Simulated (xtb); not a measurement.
# CH7NSSi2 (SMILES C=N[SiH2]S[SiH3]): GFN0-xTB, part 2 of 2

xtb 6.7.1. The steps go on from the part before.

**3. The triplet at the same level**

struc.xyz

```xyz
12

C      0.90833000     1.85701000     1.12275000
N      0.63419000     0.66846000     0.85842000
Si    -0.63070000    -0.41900000     1.26442000
S     -1.69959000    -0.71577000    -0.57984000
Si    -0.14842000    -1.07415000    -2.01511000
H      0.33416000     2.49606000     1.79762000
H      1.78249000     2.31275000     0.66364000
H     -1.68605000    -0.04072000     2.19321000
H      0.09217000    -1.62735000     1.63071000
H      0.59064000     0.16013000    -2.24006000
H     -0.89792000    -1.49008000    -3.18952000
H      0.72069000    -2.12734000    -1.50625000
```

Command:

```
$ xtb --grad -c 0 -u 2 --gfn 0 --json -- struc.xyz > struc.out 2> xtb.err
```

The log of the run:

```text
* xtb version 6.7.1
   ID    Z sym.   atoms
    1    6 C      1
    2    7 N      2
    3   14 Si     3, 5
    4   16 S      4
    5    1 H      6-12

           -------------------------------------------------
          |                Calculation Setup                |
           -------------------------------------------------

          program call               : xtb --grad -c 0 -u 2 --gfn 0 --json -- struc.xyz
          coordinate file            : struc.xyz
          omp threads                :                     1

           -------------------------------------------------
          |                 G F N 0 - x T B                 |
           -------------------------------------------------

      * Hamiltonian:
        H0-scaling (s, p, d)           2.000000    2.486800    2.270000
        zeta-weighting                 1.000000
      * Dispersion:
        s8                             2.850000
        a1                             0.800000
        a2                             4.600000
        s9                             0.000000
      * Repulsion:
        kExp                           1.500000
        rExp                           1.000000
      * Coulomb:
        alpha                          0.000000
        third order                    atomic
        anisotropic                    false
      * Polar bond correction:
        rad-shift                      0.053700
        strength                      -0.012900
        en-exp                         3.484700
        en-scale                       0.509700

          ...................................................
          :                      SETUP                      :
          :.................................................:
          :  # basis functions                  52          :
          :  # atomic orbitals                  49          :
          :  # shells                           27          :
          :  # electrons                        30          :
          :  electronic temp.          300.0000000     K    :
          :  accuracy                    1.0000000          :
          :  -> integral cutoff          0.2500000E+02      :
          :  -> integral neglect         0.1000000E-07      :
          ...................................................
  Checking positiv definite overlap ...  done.

         #    Occupation            Energy/Eh            Energy/eV
      -------------------------------------------------------------
         1        2.0000           -0.7469295             -20.3250
       ...           ...                  ...                  ...
        10        2.0000           -0.4769443             -12.9783
        11        2.0000           -0.4751068             -12.9283
        12        2.0000           -0.4467445             -12.1565
        13        2.0000           -0.4376710             -11.9096
        14        1.9363           -0.4293584             -11.6834
        15        1.0637           -0.4242508             -11.5445
        16        1.0000           -0.2947748              -8.0212 (HOMO)
        17                         -0.2425434              -6.5999 (LUMO)
        18                         -0.2389225              -6.5014
        19                         -0.2246072              -6.1119
        20                         -0.2155619              -5.8657
        21                         -0.2099066              -5.7119
       ...                                ...                  ...
        49                          1.2852270              34.9728
      -------------------------------------------------------------
                  HL-Gap            0.0522313 Eh            1.4213 eV
             Fermi-level            0.0000000 Eh            0.0000 eV

 EHT (total)                   0 d,  0 h,  0 min,  0.004 sec
 EHT setup                      ...        0 min,  0.000 sec (  1.622%)
 Coordination number            ...        0 min,  0.000 sec (  0.626%)
 EEQ model density              ...        0 min,  0.000 sec (  0.758%)
 D4 Dispersion                  ...        0 min,  0.000 sec (  2.692%)
 Integral evaluation            ...        0 min,  0.001 sec ( 31.673%)
 Cholesky factorization         ...        0 min,  0.000 sec (  0.831%)
 Zeroth order Hamiltonian       ...        0 min,  0.000 sec (  9.188%)
 Gradient calculation           ...        0 min,  0.002 sec ( 49.661%)

         :::::::::::::::::::::::::::::::::::::::::::::::::::::
         ::                     SUMMARY                     ::
         :::::::::::::::::::::::::::::::::::::::::::::::::::::
         :: total energy             -15.826766979491 Eh    ::
         :: gradient norm              0.179461673947 Eh/a0 ::
         :: HOMO-LUMO gap              1.421287013866 eV    ::
         ::.................................................::
         :: H0 energy                -15.848517847049 Eh    ::
         :: repulsion energy           0.178304257896 Eh    ::
         :: electrostat energy        -0.142292127331 Eh    ::
         :: -> Gsolv                   0.000000000000 Eh    ::
         ::    -> Gsasa                0.000000000000 Eh    ::
         ::    -> Gshift               0.000000000000 Eh    ::
         :: dispersion energy         -0.003930357465 Eh    ::
         :: short-range corr.         -0.010330905542 Eh    ::
         :: add. restraining           0.000000000000 Eh    ::
         :: total charge               0.000000000000 e     ::
         :::::::::::::::::::::::::::::::::::::::::::::::::::::

           -------------------------------------------------
          |                Property Printout                |
           -------------------------------------------------

    * Orbital Energies and Occupations

         #    Occupation            Energy/Eh            Energy/eV
      -------------------------------------------------------------
         1        2.0000           -0.7469295             -20.3250
       ...           ...                  ...                  ...
         4        2.0000           -0.6160551             -16.7637
         5        2.0000           -0.5854141             -15.9299
         6        2.0000           -0.5501207             -14.9695
         7        2.0000           -0.5098238             -13.8730
         8        2.0000           -0.4960400             -13.4979
         9        2.0000           -0.4777068             -12.9991
        10        2.0000           -0.4769443             -12.9783
        11        2.0000           -0.4751068             -12.9283
        12        2.0000           -0.4467445             -12.1565
        13        2.0000           -0.4376710             -11.9096
        14        1.9363           -0.4293584             -11.6834
        15        1.0637           -0.4242508             -11.5445
        16        1.0000           -0.2947748              -8.0212 (HOMO)
        17                         -0.2425434              -6.5999 (LUMO)
        18                         -0.2389225              -6.5014
        19                         -0.2246072              -6.1119
        20                         -0.2155619              -5.8657
        21                         -0.2099066              -5.7119
        22                         -0.1837269              -4.9995
        23                         -0.1344569              -3.6588
        24                         -0.1163188              -3.1652
        25                         -0.1044009              -2.8409
        26                         -0.1015301              -2.7628
        27                         -0.1007768              -2.7423
       ...                                ...                  ...
        49                          1.2852270              34.9728
      -------------------------------------------------------------
                  HL-Gap            0.0522313 Eh            1.4213 eV
             Fermi-level            0.0000000 Eh            0.0000 eV

     #   Z          covCN         q      C6AA      α(0)
     1   6 C        2.806     0.244    24.205     8.035
     2   7 N        1.731    -0.872    48.621    10.353
     3  14 Si       3.593     0.653   133.103    21.393
     4  16 S        1.750    -0.228   148.127    20.521
     5  14 Si       3.646     0.486   138.170    21.753
     6   1 H        0.924     0.044     2.398     2.422
     7   1 H        0.925     0.075     2.029     2.228
     8   1 H        0.920    -0.094     5.341     3.614
     9   1 H        0.920    -0.068     4.554     3.337
    10   1 H        0.920    -0.060     4.358     3.265
    11   1 H        0.921    -0.095     5.381     3.628
    12   1 H        0.920    -0.085     5.061     3.518

 Mol. C6AA /au·bohr⁶  :       3745.060713
 Mol. C8AA /au·bohr⁸  :     151276.435968
 Mol. α(0) /au        :        104.067330

Wiberg/Mayer (AO) data.
largest (>0.10) Wiberg bond orders for each atom

 ---------------------------------------------------------------------------
     #   Z sym  total        # sym  WBO       # sym  WBO       # sym  WBO
 ---------------------------------------------------------------------------
     1   6 C    3.490 --     2 N    1.509     7 H    0.929     6 H    0.921
     2   7 N    2.872 --     1 C    1.509     3 Si   1.060     4 S    0.228
     3  14 Si   3.933 --     2 N    1.060     8 H    0.887     9 H    0.878
                             4 S    0.876     5 Si   0.105
     4  16 S    2.194 --     5 Si   0.932     3 Si   0.876     2 N    0.228
     5  14 Si   3.734 --     4 S    0.932    11 H    0.886    12 H    0.886
                            10 H    0.884     3 Si   0.105
     6   1 H    0.977 --     1 C    0.921
     7   1 H    0.990 --     1 C    0.929
     8   1 H    0.920 --     3 Si   0.887
     9   1 H    0.918 --     3 Si   0.878
    10   1 H    0.912 --     5 Si   0.884
    11   1 H    0.908 --     5 Si   0.886
    12   1 H    0.910 --     5 Si   0.886
 ---------------------------------------------------------------------------

Topologies differ in total number of bonds
Writing topology from bond orders to xtbtopo.mol

 dipole moment from electron density (au)
     X       Y       Z
  -1.2753  -1.1503  -0.8999  total (Debye):    4.928

           -------------------------------------------------
          | TOTAL ENERGY              -15.826766979491 Eh   |
          | GRADIENT NORM               0.179461673947 Eh/α |
          | HOMO-LUMO GAP               1.421287013866 eV   |
           -------------------------------------------------

------------------------------------------------------------------------
------------------------------------------------------------------------
 total:
 * wall-time:     0 d,  0 h,  0 min,  0.013 sec
 *  cpu-time:     0 d,  0 h,  0 min,  0.013 sec
 * ratio c/w:     1.000 speedup
 SCF:
 * wall-time:     0 d,  0 h,  0 min,  0.004 sec
 *  cpu-time:     0 d,  0 h,  0 min,  0.004 sec
 * ratio c/w:     1.000 speedup
```

Standard error:

```text
normal termination of xtb
```

It took 0.029 s on 1 thread of Intel Xeon Platinum 8488C (Sapphire Rapids), shared host.

**4. Summary of results**

The summary covers parts 1 to 2.

At GFN0-xTB:

| quantity | value |
| --- | --- |
| singlet: total energy | -15.95612 Eh |
| singlet: dipole moment | 4.05 D |
| singlet: HOMO energy | -11.54 eV |
| singlet: LUMO energy | -8.02 eV |
| singlet: HOMO–LUMO gap | 3.52 eV |
| singlet: dispersion energy | -10.32 kJ/mol |
| singlet: largest force on an atom | 1.054 eV/Å |
| singlet: mean polarisability (D4 model) | 104.1 bohr³ |
| triplet: total energy | -15.82677 Eh |
| triplet: dipole moment | 4.93 D |
| triplet: HOMO energy (partly filled) | -8.02 eV |
| triplet: LUMO energy | -6.60 eV |
| triplet: dispersion energy | -10.32 kJ/mol |
| triplet: largest force on an atom | 6.536 eV/Å |
| triplet: mean polarisability (D4 model) | 104.1 bohr³ |
| vertical energy of the triplet above the singlet | 3.520 eV |

The method runs without spin polarisation, so open shells lack the exchange term that lowers high spin: such gaps come out too high and can have the wrong sign. The largest force (singlet) is 1.05 eV/Å: the shape isn't a stationary point for this species at this level. At this shape the triplet lies 3.52 eV (81 kcal/mol) above the singlet.
